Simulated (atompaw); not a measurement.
# Pseudopotential generation for zinc: PAW (atompaw), PBE

Task: generate the file, and judge it by its logarithmic derivatives, its ghosts and its cutoff.

Program: atompaw 4.2.0.5. Reference atom: PBE, scalar-relativistic, spherical and spin-unpolarised. All values are calculated.

## Step 1: The design

Typed settings, in words:

| Property | Result |
| --- | --- |
| element | zinc (Zn, Z = 30) |
| type | PAW |
| frozen core | [Ar] |
| valence charge | 12 |
| reference configuration | 3d10 4s1.75 4p0.25 |
| partial waves | 4s (bound): rc 2.00 bohr; 4s channel at 4.65 Ry: rc 2.00 bohr; 4p (bound): rc 3.00 bohr; 4p channel at 0.8 Ry: rc 3.00 bohr; 3d (bound): rc 1.30 bohr; 3d channel at 0.05 Ry: rc 1.30 bohr |
| local potential | bessel scheme, radius 1.95 bohr |
| core correction | smooth core density matched at 2.75 bohr |
| augmentation charge | besselshape compensation charge, radius 2.90 bohr; PAW radius 3.00 bohr; waves and projectors: custom polynom gramschmidtortho |

An earlier all-electron run gives the scale for the radii.

All-electron outer shells of the reference configuration (PBE, scalar-relativistic, ld1.x):

```csv
shell,level (eV),outermost node (bohr),outermost maximum (bohr)
3s,-129.85,0.28,0.59
3p,-84.02,0.25,0.59
3d,-10.75,–,0.57
4s,-6.38,0.85,2.09
4p,-1.41,0.92,3.04
```

## Step 2: Generation

Zn.input

```
Zn 30
GGA-PBE scalarrelativistic loggrid 1500 logderivrange -3 5 201
4 4 3 0 0 0
4 0 1.75
4 1 0.25
0 0 0
c
c
c
v
c
c
v
v
2
3.00 2.90 1.95 2.75
y
4.65
n
y
0.8
n
y
0.05
n
custom polynom gramschmidtortho besselshape
bessel
2.00
2.00
3.00
3.00
1.30
1.30
PWSCFOUT
UPFDX 0.0125d0 UPFXMIN -7.d0 UPFZMESH 30.d0
END
```

Command:

```console
$ atompaw < Zn.input > Zn.log
```

Output in the file Zn (summary file):

```text
 Completed calculations for Zn (AE)

 Exchange-correlation type: GGA, Perdew-Burke-Ernzerhof

 Radial integration grid is logarithmic 
 r0 =   2.7940573E-04 h =   8.3821719E-03   n =      1500 rmax =   8.0000000E+01

 Scalar relativistic calculation

 AEatom converged in  47 iterations
   nz     =  30.00
   delta  =       3.199565669316E-16

 All Electron Orbital energies:         
  n  l      occupancy      energy
  1  0      2.0000000E+00 -7.0017453E+02
  2  0      2.0000000E+00 -8.5179240E+01
  3  0      2.0000000E+00 -9.5438730E+00
  4  0      1.7500000E+00 -4.6927726E-01
  2  1      6.0000000E+00 -7.3838270E+01
  3  1      6.0000000E+00 -6.1755801E+00
  4  1      2.5000000E-01 -1.0376767E-01
  3  2      1.0000000E+01 -7.9009525E-01

 Total energy
   Total                    :    -3591.94726848946175

 ---
 Completed calculations for Zn (SC)

 Exchange-correlation type: GGA, Perdew-Burke-Ernzerhof

 Radial integration grid is logarithmic 
 r0 =   2.7940573E-04 h =   8.3821719E-03   n =      1500 rmax =   8.0000000E+01

 Scalar relativistic calculation

 SCatom converged in   2 iterations
   nz     =  30.00
   delta  =       3.853702474610E-17

 Valence Electron Orbital energies:         
  n  l      occupancy      energy
   4  0      1.7500000E+00 -4.6927726E-01
   4  1      2.5000000E-01 -1.0376767E-01
   3  2      1.0000000E+01 -7.9009525E-01

 Total energy
   Total                    :    -3591.94726849580002
   Valence                  :     -243.66579364758192

 PAW parameters: 
       lmax =            2
         rc =    3.0177403361801325     
        irc =         1109
   rc_shape =    2.9182276813356327     
    rc_vloc =    1.9514736296631718     
    rc_core =    2.7519107375815341     
   Vloc: truncated form - Vps(r)=A.sin(qr)/r for r<rc
   Projector type: polynomial pseudization + Gram-Schmidt ortho.
   Bessel compensation charge shape zeroed at   2.9182E+00

 Number of basis functions     6
 No.   n  nodes  l      Energy         Cp coeff         Occ
  1    4    3    0   -0.4692773E+00  0.1000000E+01  0.1750000E+01
  2  999    4    0    0.4650000E+01 -0.2659611E-01  0.0000000E+00
  3    4    2    1   -0.1037677E+00  0.1000000E+01  0.2500000E+00
  4  999    3    1    0.8000000E+00  0.1938687E-01  0.0000000E+00
  5    3    0    2   -0.7900952E+00  0.1000000E+01  0.1000000E+02
  6  999    1    2    0.5000000E-01  0.1868693E-01  0.0000000E+00

 Eigenvalues of overlap operator (in the basis of projectors):
    1        4.07654962E-03
    2        4.23392503E-02
    3        1.26101229E+00
    4        2.66582899E+00
    5        8.66178481E+00
    6        1.93070417E+01

 Orbital leakage outside PAW augmentation regions
   orb  is_core?  %out_of_sphere
   1 0    T           0.00
   2 0    T           0.00
   3 0    T           0.00
   4 0    F          30.09
   2 1    T          -0.00
   3 1    T           0.00
   4 1    F          69.40
   3 2    F           0.69

 Summary of PAW energies
   Total valence energy     :   -243.66579409762744
   Smooth energy            :     39.83106927099350
   One center               :   -283.49686336862095
   Smooth kinetic           :     48.47102486961373
   Vloc energy              :     -1.92814604754688
   Smooth exch-corr         :     -7.14016772180295
   One-center xc            :   -135.84364150157737
```

Wall time 9.4 s (1 thread of AMD EPYC 7R43, shared host).

Partial waves on a coarse radial grid (AE all-electron, PS pseudo):

```csv
r (bohr),3d AE,3d PS
0.115,0.1644,0.0061
0.231,0.5475,0.0464
0.346,0.8475,0.1405
0.462,1.0010,0.2878
0.577,1.0365,0.4608
0.692,1.0024,0.6218
0.808,0.9337,0.7343
0.923,0.8526,0.7755
1.038,0.7697,0.7516
1.154,0.6898,0.6883
1.269,0.6166,0.6166
1.385,0.5497,0.5497
1.500,0.4903,0.4903
1.615,0.4373,0.4373
1.731,0.3898,0.3898
1.846,0.3480,0.3480
1.962,0.3106,0.3106
2.077,0.2777,0.2777
2.192,0.2484,0.2484
2.308,0.2222,0.2222
2.423,0.1990,0.1990
2.538,0.1783,0.1783
2.654,0.1597,0.1597
2.769,0.1432,0.1432
2.885,0.1283,0.1283
3.000,0.1151,0.1151
```

## Step 3: Does it scatter like the atom?

Taken from the files of the generation run. The phase is arctan(r·u′/u) with u = r·R, unwrapped, with energies in Ry. A pole is an energy at which the radial function vanishes at the test radius. The pseudo phase is shifted by a multiple of π to meet the all-electron one at the reference energy. Levels narrower than the energy grid can be missing from the poles. The last column is the largest difference on the grid between −1 and +1 Ry.

| channel | radius (bohr) | reference (Ry) | poles AE | poles PS | window around the reference with phases within 0.05 rad (Ry) | largest difference near zero (rad) |
| --- | --- | --- | --- | --- | --- | --- |
| s | 3.02 | -0.47 | 0.24 | 0.24 | the whole range | 0.000 |
| p | 3.02 | -0.10 | 1.11 | 1.11 | below 3.2 | 0.000 |
| d | 3.02 | -0.79 | -0.76, 2.71 | -0.76, 2.73 | below 4.4 | 0.001 |

Phases (rad) along the scan:

```csv
E (Ry),d AE,d PS,s AE,s PS
-3.00,1.386,1.386,1.354,1.354
-2.52,1.370,1.370,1.327,1.327
-2.04,1.349,1.349,1.284,1.283
-1.56,1.318,1.318,1.204,1.204
-1.08,1.253,1.253,0.992,0.992
-0.60,-1.824,-1.824,-0.294,-0.294
-0.12,-1.958,-1.958,-1.400,-1.400
0.36,-2.165,-2.165,-1.606,-1.606
0.84,-2.846,-2.845,-1.715,-1.715
1.32,-4.082,-4.080,-1.824,-1.825
1.80,-4.486,-4.484,-2.009,-2.011
2.28,-4.635,-4.633,-2.559,-2.566
2.76,-4.720,-4.717,-3.864,-3.869
3.24,-4.788,-4.784,-4.360,-4.361
3.72,-4.862,-4.853,-4.523,-4.523
4.20,-4.975,-4.951,-4.603,-4.603
4.68,-5.255,-5.158,-4.654,-4.654
```

## Step 4: Plane-wave convergence, by spherical Bessel functions

This step uses the generator's waves and projectors in a separate script. Basis: spherical Bessel functions vanishing at 20 bohr, q² up to the cutoff; potential fixed at the reference.

All-electron valence levels (Ry): 4s -0.4693, 4p -0.1038, 3d -0.7901. The lowest levels of each channel (Ry) by cutoff; the last column sums, over occupied levels, occupation times the distance from the level at 400 Ry. A positive value at high cutoff is not a bound level.

```csv
cutoff (Ry),s #1,p #1,d #1,f #1,Σ f·Δε (mRy)
8,-0.4641,-0.1037,0.0471,0.0984,8381.1
15,-0.4691,-0.1038,0.0467,0.0984,8367.9
30,-0.4693,-0.1038,-0.4501,0.0984,3399.8
45,-0.4693,-0.1038,-0.7648,0.0984,253.5
60,-0.4693,-0.1038,-0.7868,0.0984,32.7
90,-0.4693,-0.1038,-0.7892,0.0984,8.8
140,-0.4693,-0.1038,-0.7900,0.0984,1.3
160,-0.4693,-0.1038,-0.7901,0.0984,0.5
200,-0.4693,-0.1038,-0.7901,0.0984,0.3
400,-0.4693,-0.1038,-0.7901,0.0984,0.0
```

The sum stays within 10 mRy from 90 Ry and within 1 mRy from 160 Ry. The sum leaves out empty levels, which can need more. Ghost test: no level below the all-electron spectrum of its channel (s, p, d, f tested).

## Step 5: What came out

| quantity | value |
| --- | --- |
| cutoffs for 10 and 1 mRy, occupied levels | 90 Ry and 160 Ry |
| bound ghosts | none found |
| largest phase difference near zero energy, channels read | 0.001 rad |
| lowest eigenvalue of the overlap (Bessel basis) | 0.178 (s) |
| share of valence orbitals outside the PAW sphere | 4s 30 %, 4p 69 %, 3d 1 % |
| UPF file | written |

It counts as hard, with 90 Ry needed at the looser tolerance. The slowest occupied level is 3d: taken alone it needs 90 Ry to come within 1 mRy, against 12 Ry for 4s. The Bessel-basis test finds no level below the valence levels. Near zero energy the phases of the channels with partial waves agree within 0.001 rad. These are tests on the free atom; a crystal test is still owed.
